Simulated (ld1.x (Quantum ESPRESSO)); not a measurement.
# Cr: generating and testing a PAW potential, part 2 of 2

Task: generate the file, and judge it by its errors in other configurations, its logarithmic derivatives, its ghosts and its cutoff.

ld1.x (Quantum ESPRESSO) 7.5; PBE, scalar-relativistic. Step numbers count through all parts.

## (3) Testing the new file in other configurations

Contents of Cr.test.in:

```
 &input
   title='Cr', zed=24., rel=1, dft='PBE', iswitch=2,
   config='[Ar] 3d5 4s0.5 4p0'
 /
 &test
   file_pseudo='Cr.UPF', nconf=8,
   configts(1)='3d5 4s0.5 4p0',
   configts(2)='3d5 4s1 4p0',
   configts(3)='3d5 4s0 4p0',
   configts(4)='3d4 4s0 4p0',
   configts(5)='3d3 4s0 4p0',
   configts(6)='3d5 4s0 4p1',
   configts(7)='3d6 4s0 4p0',
   configts(8)='3d4 4s1 4p1'
 /
```

On the command line:

```console
$ ld1.x < Cr.test.in > Cr.test.out
```

Cr.test.out, the pseudopotential blocks, each with the warnings that came before it:

```text
     ---------------------- Testing the pseudopotential ----------------------

     Cr
     scalar relativistic calculation

     atomic number is 24.00   valence charge is  6.00
     dft =SLA  PW   PBX  PBC   lsd =0 sic =0 latt =0  beta=0.20 tr2=1.0E-14
     mesh =1183 r(mesh) =  99.18097 xmin = -7.00 dx = 0.01250

     n l     nl             e AE (Ry)        e PS (Ry)    De AE-PS (Ry)
     3 2     3D   1( 5.00)       -0.45608       -0.45609        0.00000
     1 0     4S   1( 0.50)       -0.50443       -0.50444        0.00000
     2 1     4P   1( 0.00)       -0.24687       -0.24687        0.00000

     eps = 1.4E-15  iter =  4

     Etot =   -2100.859459 Ry,   -1050.429729 Ha,  -28583.649091 eV
     Etotps =  -108.965515 Ry,     -54.482757 Ha,   -1482.551353 eV

     Ekin =      48.628989 Ry,      24.314495 Ha,     661.631102 eV
     Encl =     -78.657612 Ry,     -39.328806 Ha,   -1070.191327 eV
     Ehrt =      18.168808 Ry,       9.084404 Ha,     247.199222 eV
     Ecxc =     -97.105700 Ry,     -48.552850 Ha,   -1321.190349 eV
     (Ecc =     -16.550449 Ry,      -8.275224 Ha,    -225.180324 eV)

     ---------------------- End of pseudopotential test ----------------------

     ---------------------- Testing the pseudopotential ----------------------

     Cr
     scalar relativistic calculation

     atomic number is 24.00   valence charge is  6.00
     dft =SLA  PW   PBX  PBC   lsd =0 sic =0 latt =0  beta=0.20 tr2=1.0E-14
     mesh =1183 r(mesh) =  99.18097 xmin = -7.00 dx = 0.01250

     n l     nl             e AE (Ry)        e PS (Ry)    De AE-PS (Ry)
     3 2     3D   1( 5.00)       -0.21409       -0.21479        0.00069
     1 0     4S   1( 1.00)       -0.29450       -0.29427       -0.00024
     2 1     4P   1( 0.00)       -0.07265       -0.07273        0.00008

     eps = 2.9E-16  iter = 20

     Etot =   -2101.058399 Ry,   -1050.529200 Ha,  -28586.355814 eV
     Etotps =  -109.164439 Ry,     -54.582219 Ha,   -1485.257857 eV
     dEtot_ae =      -0.198940 Ry
     dEtot_ps =      -0.198924 Ry,   Delta E=      -0.000016 Ry

     Ekin =      48.623405 Ry,      24.311702 Ha,     661.555123 eV
     Encl =     -80.154551 Ry,     -40.077276 Ha,   -1090.558225 eV
     Ehrt =      19.579990 Ry,       9.789995 Ha,     266.399341 eV
     Ecxc =     -97.213283 Ry,     -48.606641 Ha,   -1322.654096 eV
     (Ecc =     -16.550449 Ry,      -8.275224 Ha,    -225.180324 eV)

     ---------------------- End of pseudopotential test ----------------------

     ---------------------- Testing the pseudopotential ----------------------

     Cr
     scalar relativistic calculation

     atomic number is 24.00   valence charge is  6.00
     dft =SLA  PW   PBX  PBC   lsd =0 sic =0 latt =0  beta=0.20 tr2=1.0E-14
     mesh =1183 r(mesh) =  99.18097 xmin = -7.00 dx = 0.01250

     n l     nl             e AE (Ry)        e PS (Ry)    De AE-PS (Ry)
     3 2     3D   1( 5.00)       -0.72577       -0.72473       -0.00104
     1 0     4S   1( 0.00)       -0.73147       -0.73075       -0.00072
     2 1     4P   1( 0.00)       -0.44104       -0.44030       -0.00074

     eps = 6.1E-16  iter =  9

     Etot =   -2100.551196 Ry,   -1050.275598 Ha,  -28579.454958 eV
     Etotps =  -108.657336 Ry,     -54.328668 Ha,   -1478.358370 eV
     dEtot_ae =       0.308263 Ry
     dEtot_ps =       0.308179 Ry,   Delta E=       0.000085 Ry

     Ekin =      48.468892 Ry,      24.234446 Ha,     659.452873 eV
     Encl =     -76.860974 Ry,     -38.430487 Ha,   -1045.746822 eV
     Ehrt =      16.724817 Ry,       8.362408 Ha,     227.552723 eV
     Ecxc =     -96.990071 Ry,     -48.495036 Ha,   -1319.617144 eV
     (Ecc =     -16.550449 Ry,      -8.275224 Ha,    -225.180324 eV)

     ---------------------- End of pseudopotential test ----------------------

     ---------------------- Testing the pseudopotential ----------------------

     Cr
     scalar relativistic calculation

     atomic number is 24.00   valence charge is  6.00
     dft =SLA  PW   PBX  PBC   lsd =0 sic =0 latt =0  beta=0.20 tr2=1.0E-14
     mesh =1183 r(mesh) =  99.18097 xmin = -7.00 dx = 0.01250

     n l     nl             e AE (Ry)        e PS (Ry)    De AE-PS (Ry)
     3 2     3D   1( 4.00)       -1.67988       -1.70606        0.02617  !
     1 0     4S   1( 0.00)       -1.37009       -1.37176        0.00167
     2 1     4P   1( 0.00)       -0.98872       -0.99099        0.00227

     eps = 1.1E-15  iter = 10

     Etot =   -2099.371357 Ry,   -1049.685678 Ha,  -28563.402430 eV
     Etotps =  -107.468815 Ry,     -53.734408 Ha,   -1462.187718 eV
     dEtot_ae =       1.488102 Ry
     dEtot_ps =       1.496700 Ry,   Delta E=      -0.008597 Ry

     Ekin =      45.478056 Ry,      22.739028 Ha,     618.760468 eV
     Encl =     -69.070582 Ry,     -34.535291 Ha,    -939.753140 eV
     Ehrt =      12.208297 Ry,       6.104149 Ha,     166.102349 eV
     Ecxc =     -96.084586 Ry,     -48.042293 Ha,   -1307.297395 eV
     (Ecc =     -16.550449 Ry,      -8.275224 Ha,    -225.180324 eV)

     ---------------------- End of pseudopotential test ----------------------

     Warning: n=2, l=1 expected 0 nodes, found 1
     ---------------------- Testing the pseudopotential ----------------------

     Cr
     scalar relativistic calculation

     atomic number is 24.00   valence charge is  6.00
     dft =SLA  PW   PBX  PBC   lsd =0 sic =0 latt =0  beta=0.20 tr2=1.0E-14
     mesh =1183 r(mesh) =  99.18097 xmin = -7.00 dx = 0.01250

     n l     nl             e AE (Ry)        e PS (Ry)    De AE-PS (Ry)
     3 2     3D   1( 3.00)       -2.87533       -2.98553        0.11020  !
     1 0     4S   1( 0.00)       -2.13084       -2.15029        0.01946  !
     2 1     4P   1( 0.00)       -1.66504       -1.66504        0.00000

     eps = 1.6E-18  iter =  9

     Etot =   -2097.111372 Ry,   -1048.555686 Ha,  -28532.653769 eV
     Etotps =  -105.145973 Ry,     -52.572986 Ha,   -1430.583838 eV
     dEtot_ae =       3.748087 Ry
     dEtot_ps =       3.819542 Ry,   Delta E=      -0.071455 Ry

     Ekin =      39.327774 Ry,      19.663887 Ha,     535.081630 eV
     Encl =     -57.361414 Ry,     -28.680707 Ha,    -780.441794 eV
     Ehrt =       7.626416 Ry,       3.813208 Ha,     103.762674 eV
     Ecxc =     -94.738749 Ry,     -47.369375 Ha,   -1288.986347 eV
     (Ecc =     -16.550449 Ry,      -8.275224 Ha,    -225.180324 eV)

     ---------------------- End of pseudopotential test ----------------------

     ---------------------- Testing the pseudopotential ----------------------

     Cr
     scalar relativistic calculation

     atomic number is 24.00   valence charge is  6.00
     dft =SLA  PW   PBX  PBC   lsd =0 sic =0 latt =0  beta=0.20 tr2=1.0E-14
     mesh =1183 r(mesh) =  99.18097 xmin = -7.00 dx = 0.01250

     n l     nl             e AE (Ry)        e PS (Ry)    De AE-PS (Ry)
     3 2     3D   1( 5.00)       -0.31390       -0.31440        0.00050
     1 0     4S   1( 0.00)       -0.36372       -0.36392        0.00020
     2 1     4P   1( 1.00)       -0.12692       -0.12696        0.00005

     eps = 8.0E-15  iter = 12

     Etot =   -2100.829013 Ry,   -1050.414507 Ha,  -28583.234856 eV
     Etotps =  -108.935052 Ry,     -54.467526 Ha,   -1482.136891 eV
     dEtot_ae =       0.030446 Ry
     dEtot_ps =       0.030462 Ry,   Delta E=      -0.000017 Ry

     Ekin =      48.609779 Ry,      24.304890 Ha,     661.369741 eV
     Encl =     -79.379389 Ry,     -39.689694 Ha,   -1080.011601 eV
     Ehrt =      18.988778 Ry,       9.494389 Ha,     258.355492 eV
     Ecxc =     -97.154221 Ry,     -48.577111 Ha,   -1321.850523 eV
     (Ecc =     -16.550449 Ry,      -8.275224 Ha,    -225.180324 eV)

     ---------------------- End of pseudopotential test ----------------------

     ---------------------- Testing the pseudopotential ----------------------

     Cr
     scalar relativistic calculation

     atomic number is 24.00   valence charge is  6.00
     dft =SLA  PW   PBX  PBC   lsd =0 sic =0 latt =0  beta=0.20 tr2=1.0E-14
     mesh =1183 r(mesh) =  99.18097 xmin = -7.00 dx = 0.01250

     n l     nl             e AE (Ry)        e PS (Ry)    De AE-PS (Ry)
     3 2     3D   1( 6.00)       -0.09794       -0.09831        0.00037
     1 0     4S   1( 0.00)       -0.26129       -0.26360        0.00231
     2 1     4P   1( 0.00)       -0.06238       -0.06418        0.00180

     eps = 1.3E-15  iter = 24

     Etot =   -2100.931120 Ry,   -1050.465560 Ha,  -28584.624093 eV
     Etotps =  -109.036020 Ry,     -54.518010 Ha,   -1483.510633 eV
     dEtot_ae =      -0.071661 Ry
     dEtot_ps =      -0.070506 Ry,   Delta E=      -0.001156 Ry

     Ekin =      49.101664 Ry,      24.550832 Ha,     668.062177 eV
     Encl =     -80.948539 Ry,     -40.474269 Ha,   -1101.360974 eV
     Ehrt =      20.238665 Ry,      10.119333 Ha,     275.361070 eV
     Ecxc =     -97.427812 Ry,     -48.713906 Ha,   -1325.572906 eV
     (Ecc =     -16.550449 Ry,      -8.275224 Ha,    -225.180324 eV)

     ---------------------- End of pseudopotential test ----------------------

     ---------------------- Testing the pseudopotential ----------------------

     Cr
     scalar relativistic calculation

     atomic number is 24.00   valence charge is  6.00
     dft =SLA  PW   PBX  PBC   lsd =0 sic =0 latt =0  beta=0.20 tr2=1.0E-14
     mesh =1183 r(mesh) =  99.18097 xmin = -7.00 dx = 0.01250

     n l     nl             e AE (Ry)        e PS (Ry)    De AE-PS (Ry)
     3 2     3D   1( 4.00)       -0.54691       -0.55250        0.00559  !
     1 0     4S   1( 1.00)       -0.42770       -0.42692       -0.00078
     2 1     4P   1( 1.00)       -0.15520       -0.15693        0.00173

     eps = 8.5E-15  iter = 23

     Etot =   -2100.800717 Ry,   -1050.400359 Ha,  -28582.849872 eV
     Etotps =  -108.902375 Ry,     -54.451187 Ha,   -1481.692290 eV
     dEtot_ae =       0.058742 Ry
     dEtot_ps =       0.063140 Ry,   Delta E=      -0.004398 Ry

     Ekin =      47.546441 Ry,      23.773220 Ha,     646.902283 eV
     Encl =     -77.546332 Ry,     -38.773166 Ha,   -1055.071597 eV
     Ehrt =      17.851270 Ry,       8.925635 Ha,     242.878904 eV
     Ecxc =     -96.753754 Ry,     -48.376877 Ha,   -1316.401880 eV
     (Ecc =     -16.550449 Ry,      -8.275224 Ha,    -225.180324 eV)

     ---------------------- End of pseudopotential test ----------------------
```

Excitation and ionisation energies from 3d5 4s0.5 4p0, with the error of the potential. A star marks tests that logged a warning.

| valence configuration | charge | ΔE all-electron (eV) | error AE − PS (meV) |
| --- | --- | --- | --- |
| 3d5 4s1 4p0 | 0 | -2.707 | -0.2 |
| 3d5 4s0 4p0 | +1 | 4.194 | +1.2 |
| 3d4 4s0 4p0 | +2 | 20.247 | -117 |
| 3d3 4s0 4p0 * | +3 | 50.995 | -972 |
| 3d5 4s0 4p1 | 0 | 0.414 | -0.2 |
| 3d6 4s0 4p0 | 0 | -0.975 | -16 |
| 3d4 4s1 4p1 | 0 | 0.799 | -60 |

## (4) Scattering by logarithmic derivatives

Taken from the files of the generation run. The phase is arctan(r·u′/u) with u = r·R, unwrapped, with energies in Ry. A pole is an energy at which the radial function vanishes at the test radius. The pseudo phase is shifted by a multiple of π to meet the all-electron one at the reference energy. Levels narrower than the energy grid can be missing from the poles. The last column is the largest difference on the grid between −1 and +1 Ry.

| channel | radius (bohr) | reference (Ry) | poles AE | poles PS | window around the reference with phases within 0.05 rad (Ry) | largest difference near zero (rad) |
| --- | --- | --- | --- | --- | --- | --- |
| s | 3.97 | -0.50 | -0.11, 2.99 | -0.11, 2.98 | below 4.5 | 0.000 |
| p | 3.97 | -0.25 | 0.43, 3.62 | 0.43, 1.84, 3.93 | below 1.4 | 0.000 |
| d | 3.97 | -0.46 | -0.42, 1.46, 4.68 | -0.42, 1.46, 4.68 | the whole range | 0.000 |

Phases (rad) along the scan:

```csv
E (Ry),p AE,p PS,d AE,d PS
-3.00,1.414,1.414,1.423,1.423
-2.52,1.397,1.397,1.409,1.409
-2.04,1.373,1.372,1.389,1.389
-1.56,1.333,1.333,1.361,1.361
-1.08,1.257,1.256,1.312,1.312
-0.60,1.005,1.004,1.125,1.125
-0.12,-0.952,-0.953,-1.962,-1.962
0.36,-1.541,-1.541,-2.911,-2.910
0.84,-1.701,-1.701,-4.434,-4.433
1.32,-1.904,-1.923,-4.675,-4.675
1.80,-3.066,-4.569,-4.791,-4.791
2.28,-4.400,-7.061,-4.933,-4.933
2.76,-4.594,-7.656,-5.553,-5.553
3.24,-4.672,-7.773,-7.473,-7.473
3.72,-4.722,-7.833,-7.721,-7.721
4.20,-4.768,-7.879,-7.804,-7.804
4.68,-4.824,-7.928,-7.854,-7.854
```

## (5) Plane-wave convergence, by spherical Bessel functions

This step uses the generator's waves and projectors in a separate script. Basis: spherical Bessel functions vanishing at 20 bohr, q² up to the cutoff; potential fixed at the reference.

All-electron valence levels (Ry): 4s -0.5044, 4p -0.2469, 3d -0.4561. The lowest levels of each channel (Ry) by cutoff; the last column sums, over occupied levels, occupation times the distance from the level at 400 Ry. A positive value at high cutoff is not a bound level.

```csv
cutoff (Ry),s #1,s #2,p #1,d #1,f #1,Σ f·Δε (mRy)
8,-0.5044,-0.0969,-0.2469,-0.0742,0.0301,1909.3
12,-3.7930,-0.5044,-0.2469,-0.1203,0.0301,1679.0
21,-8.2551,-0.5044,-0.2469,-0.3377,0.0301,592.2
30,-9.1751,-0.5044,-0.2469,-0.4235,0.0301,163.3
45,-9.5204,-0.5044,-0.2469,-0.4547,0.0301,7.3
55,-9.5450,-0.5044,-0.2469,-0.4556,0.0301,2.6
80,-9.5519,-0.5044,-0.2469,-0.4560,0.0301,0.5
100,-9.5520,-0.5044,-0.2469,-0.4561,0.0301,0.3
400,-9.5521,-0.5044,-0.2469,-0.4561,0.0301,0.0
```

The sum stays within 10 mRy from 45 Ry and within 1 mRy from 80 Ry. The sum leaves out empty levels, which can need more. Ghost test: ghost state, bound below the all-electron valence or empty levels of the same l: s at -130.0 eV.

## (6) What came out

This closing draws on all 2 parts.

| quantity | value |
| --- | --- |
| cutoffs for 10 and 1 mRy, occupied levels | 45 Ry and 80 Ry |
| bound ghosts | s at -129.96 eV |
| largest test error (AE − PS) | -972 meV, for 3d3 4s0 4p0 (this test logged a warning) |
| largest phase difference near zero energy, channels read | 0.000 rad |
| lowest eigenvalue of the overlap (Bessel basis) | 0.176 (s) |

**Reading.** A bound ghost (s) makes it unfit for use: electrons can fall into a state that the atom doesn't have. The worst unpolarised test, 3d3 4s0 4p0, is off by 972 meV on 51.0 eV; by total energies transferability rates as poor. That test lies far up in energy; among those under 40 eV, nearer to bonding, the largest error is 117 meV. It counts as of middling hardness, with 45 Ry needed at the looser tolerance. The slowest occupied level is 3d: taken alone it needs 50 Ry to come within 1 mRy, against 6 Ry or less for 4s. Near zero energy the phases of the channels with partial waves agree within 0.001 rad. The pseudo curves have a pole with no partner nearby in the atom's: p at 1.84 Ry. At positive energy that is a spurious or a displaced resonance. These are tests on the free atom; a crystal test is still owed.

The run behind this needed 2.6 s of wall time on one thread of Arm Neoverse N1. The machine was shared, so the time is rough.
